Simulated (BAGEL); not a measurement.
# [Si5]2− ([Si5]2-) at 3 levels

Wanted: a comparison of 3 runs (UHF/STO-3G, UHF/3-21G, UHF/def2-SVPD) of [Si5]2− ([Si5]2-). 

The calculation is run with BAGEL 1.2.2.

### 1 Starting point

The species is [Si5]2− (5 atoms), meant as a triplet with charge -2. The shape is that of a GFN2-xTB optimisation. That shape belongs to the parent species and isn't relaxed for this state.

Bond lengths: Si1–Si2 2.272 Å, Si1–Si3 2.272 Å, Si1–Si4 2.258 Å, Si2–Si5 2.273 Å, Si3–Si5 2.272 Å, Si4–Si5 2.259 Å. Angles: Si1–Si2–Si5 98.1°, Si2–Si1–Si3 67.1°, Si2–Si1–Si4 69.8°, Si3–Si1–Si4 69.9°, Si1–Si3–Si5 98.1°, Si1–Si4–Si5 98.9°, Si2–Si5–Si3 67.1°, Si2–Si5–Si4 69.8°, Si3–Si5–Si4 69.9°. A long bond or contact: Si2–Si3 2.511 Å.

### 2 A single-point energy at UHF/STO-3G (density fitting with qzvpp-jkfit) (run 1)

File hf.json:

```json
{ "bagel": [

{
  "title": "molecule",
  "basis": "sto-3g",
  "df_basis": "qzvpp-jkfit",
  "angstrom": true,
  "geometry": [
    { "atom": "Si", "xyz": [   -0.144880,   -1.263480,    1.152230 ] },
    { "atom": "Si", "xyz": [   -1.094170,    0.740080,    0.655340 ] },
    { "atom": "Si", "xyz": [   -0.382610,   -0.927550,   -1.081820 ] },
    { "atom": "Si", "xyz": [    1.425260,    0.182130,    0.413740 ] },
    { "atom": "Si", "xyz": [    0.196390,    1.268810,   -1.139500 ] }
  ]
},
{ "title": "uhf", "charge": -2, "nopen": 2 },
{ "title": "print", "file": "orbitals.molden", "orbitals": true }

]}
```

Started as:

```sh
$ BAGEL_NUM_THREADS=1 BAGEL hf.json > hf.out
```

Output:

```text
* using 1 threads per process

  ===============================================================
  ===============================================================

  *** Geometry ***

  { "atom" : "Si", "xyz" : [     -0.273784,     -2.387631,      2.177399 ] },
  { "atom" : "Si", "xyz" : [     -2.067682,      1.398549,      1.238413 ] },
  { "atom" : "Si", "xyz" : [     -0.723028,     -1.752815,     -2.044344 ] },
  { "atom" : "Si", "xyz" : [      2.693351,      0.344176,      0.781855 ] },
  { "atom" : "Si", "xyz" : [      0.371123,      2.397703,     -2.153343 ] },

  Number of auxiliary basis functions:      640

  Since a DF basis is specified, we compute 2- and 3-index integrals:
    o Being stored without compression. Storage requirement is 0.010 GB

  Number of basis functions:       45
  Number of electrons      :       70

    * METHOD: MOLECULE                             0.27

  *** Open-shell HF ***

  === Nuclear Repulsion ===
   425.9273082477

      * DIIS with orbital gradients will be used.

  === UHF iteration (sto-3g) ===
      0      -1427.20513445          0.00671840           0.13
      1      -1427.22587579          0.00211605           0.13
      2      -1427.22958678          0.00083783           0.13
[... 64 lines of this table left out ...]
     67      -1427.23317196          0.00000001           0.14
    * SCF iteration converged.

    * S^2 (UHF) is 2.1330

    * Permanent dipole moment:
           (   -0.192094,    -0.020490,    -0.053049) a.u.

    * METHOD: UHF                                  9.49

    * METHOD: PRINT                                0.00

  ===============================================================
```

Run time: 10 s. Hardware: 1 thread of Arm Neoverse V2, shared host; peak memory 0.1 GiB.

### 3 A single-point energy at UHF/3-21G (density fitting with qzvpp-jkfit) (run 2)

File hf.json:

```json
{ "bagel" : [

{
  "title" : "molecule",
  "basis" : "3-21g",
  "df_basis" : "qzvpp-jkfit",
  "angstrom" : true,
  "geometry" : [
    { "atom" : "Si", "xyz" : [   -0.144880,   -1.263480,    1.152230 ] },
    { "atom" : "Si", "xyz" : [   -1.094170,    0.740080,    0.655340 ] },
    { "atom" : "Si", "xyz" : [   -0.382610,   -0.927550,   -1.081820 ] },
    { "atom" : "Si", "xyz" : [    1.425260,    0.182130,    0.413740 ] },
    { "atom" : "Si", "xyz" : [    0.196390,    1.268810,   -1.139500 ] }
  ]
},
{ "title" : "uhf", "charge" : -2, "nopen" : 2 },
{ "title" : "print", "file" : "orbitals.molden", "orbitals" : true }

]}
```

Started as:

```sh
$ BAGEL_NUM_THREADS=1 BAGEL hf.json > hf.out
```

Output:

```text
* using 1 threads per process

  ===============================================================
  ===============================================================

  *** Geometry ***

  { "atom" : "Si", "xyz" : [     -0.273784,     -2.387631,      2.177399 ] },
  { "atom" : "Si", "xyz" : [     -2.067682,      1.398549,      1.238413 ] },
  { "atom" : "Si", "xyz" : [     -0.723028,     -1.752815,     -2.044344 ] },
  { "atom" : "Si", "xyz" : [      2.693351,      0.344176,      0.781855 ] },
  { "atom" : "Si", "xyz" : [      0.371123,      2.397703,     -2.153343 ] },

  Number of auxiliary basis functions:      640

  Since a DF basis is specified, we compute 2- and 3-index integrals:
    o Being stored without compression. Storage requirement is 0.022 GB

  Number of basis functions:       65
  Number of electrons      :       70

    * METHOD: MOLECULE                             0.28

  *** Open-shell HF ***

  === Nuclear Repulsion ===
   425.9273082477

      * DIIS with orbital gradients will be used.

  === UHF iteration (3-21g) ===
      0      -1436.69551852          0.00705588           0.19
      1      -1436.72956181          0.00325401           0.20
      2      -1436.73552498          0.00123952           0.20
[... 41 lines of this table left out ...]
     44      -1436.73865529          0.00000001           0.18
    * SCF iteration converged.

    * S^2 (UHF) is 2.1045

    * Permanent dipole moment:
           (   -0.174142,    -0.002815,    -0.033042) a.u.

    * METHOD: UHF                                  9.17

    * METHOD: PRINT                                0.01

  ===============================================================
```

Wall time 9.9 s (1 thread of Arm Neoverse V2, shared host); peak memory 0.14 GiB.

### 4 A single-point energy at UHF/def2-SVPD (density fitting with qzvpp-jkfit) (run 3)

File calc.json:

```json
{ "bagel": [

{
  "title": "molecule",
  "basis": "def2-svpd.json",
  "df_basis": "qzvpp-jkfit",
  "angstrom": "true",
  "geometry": [
    { "atom": "Si", "xyz": [   -0.144880,   -1.263480,    1.152230 ] },
    { "atom": "Si", "xyz": [   -1.094170,    0.740080,    0.655340 ] },
    { "atom": "Si", "xyz": [   -0.382610,   -0.927550,   -1.081820 ] },
    { "atom": "Si", "xyz": [    1.425260,    0.182130,    0.413740 ] },
    { "atom": "Si", "xyz": [    0.196390,    1.268810,   -1.139500 ] }
  ]
},
{
  "title": "uhf",
  "charge": -2,
  "nopen": 2
},
{
  "title": "print",
  "file": "orbitals.molden",
  "orbitals": "true"
}

]}
```

The basis set def2-SVPD is read from a file made from the Basis Set Exchange's data (not shown).

Started as:

```sh
$ BAGEL_NUM_THREADS=1 BAGEL calc.json > calc.out
```

Output:

```text
* using 1 threads per process

  ===============================================================
  ===============================================================

  *** Geometry ***

  { "atom" : "Si", "xyz" : [     -0.273784,     -2.387631,      2.177399 ] },
  { "atom" : "Si", "xyz" : [     -2.067682,      1.398549,      1.238413 ] },
  { "atom" : "Si", "xyz" : [     -0.723028,     -1.752815,     -2.044344 ] },
  { "atom" : "Si", "xyz" : [      2.693351,      0.344176,      0.781855 ] },
  { "atom" : "Si", "xyz" : [      0.371123,      2.397703,     -2.153343 ] },

  Number of auxiliary basis functions:      640

  Since a DF basis is specified, we compute 2- and 3-index integrals:
    o Being stored without compression. Storage requirement is 0.074 GB

  Number of basis functions:      120
  Number of electrons      :       70

    * METHOD: MOLECULE                             0.39

  *** Open-shell HF ***

  === Nuclear Repulsion ===
   425.9273082477

      * DIIS with orbital gradients will be used.

  === UHF iteration (def2-svpd.json) ===
      0      -1443.86434133          0.01238352           0.42
      1      -1443.92478412          0.01237625           0.43
      2      -1443.94241115          0.00874261           0.40
[... 56 lines of this table left out ...]
     59      -1443.96190908          0.00000001           0.43
    * SCF iteration converged.

    * S^2 (UHF) is 2.1063

    * Permanent dipole moment:
           (   -0.043552,     0.005116,    -0.003717) a.u.

    * METHOD: UHF                                 26.02

    * METHOD: PRINT                                0.02

  ===============================================================
```

It took 27 s on 1 thread of Arm Neoverse V2, shared host; peak memory 0.24 GiB.

### 5 The series

```csv
run,level,energy (Eh),⟨S²⟩,wall time
1,UHF/STO-3G (density fitting with qzvpp-jkfit),-1427.233172,2.133,10 s
2,UHF/3-21G (density fitting with qzvpp-jkfit),-1436.738655,2.104,9.9 s
3,UHF/def2-SVPD (density fitting with qzvpp-jkfit),-1443.961909,2.106,27 s
```

### 6 What came out

| quantity | value |
| --- | --- |
| run 3: total energy | -1443.96191 Eh |
| run 3: ⟨S²⟩ | 2.106 |

**Reading.** In run 1 the basis is minimal, so dipoles, gaps and forces are rough. Spin contamination of the reference: run 1 ⟨S²⟩ = 2.13, run 3 ⟨S²⟩ = 2.11, run 2 ⟨S²⟩ = 2.10. All runs together took 47 s, the longest 27 s.
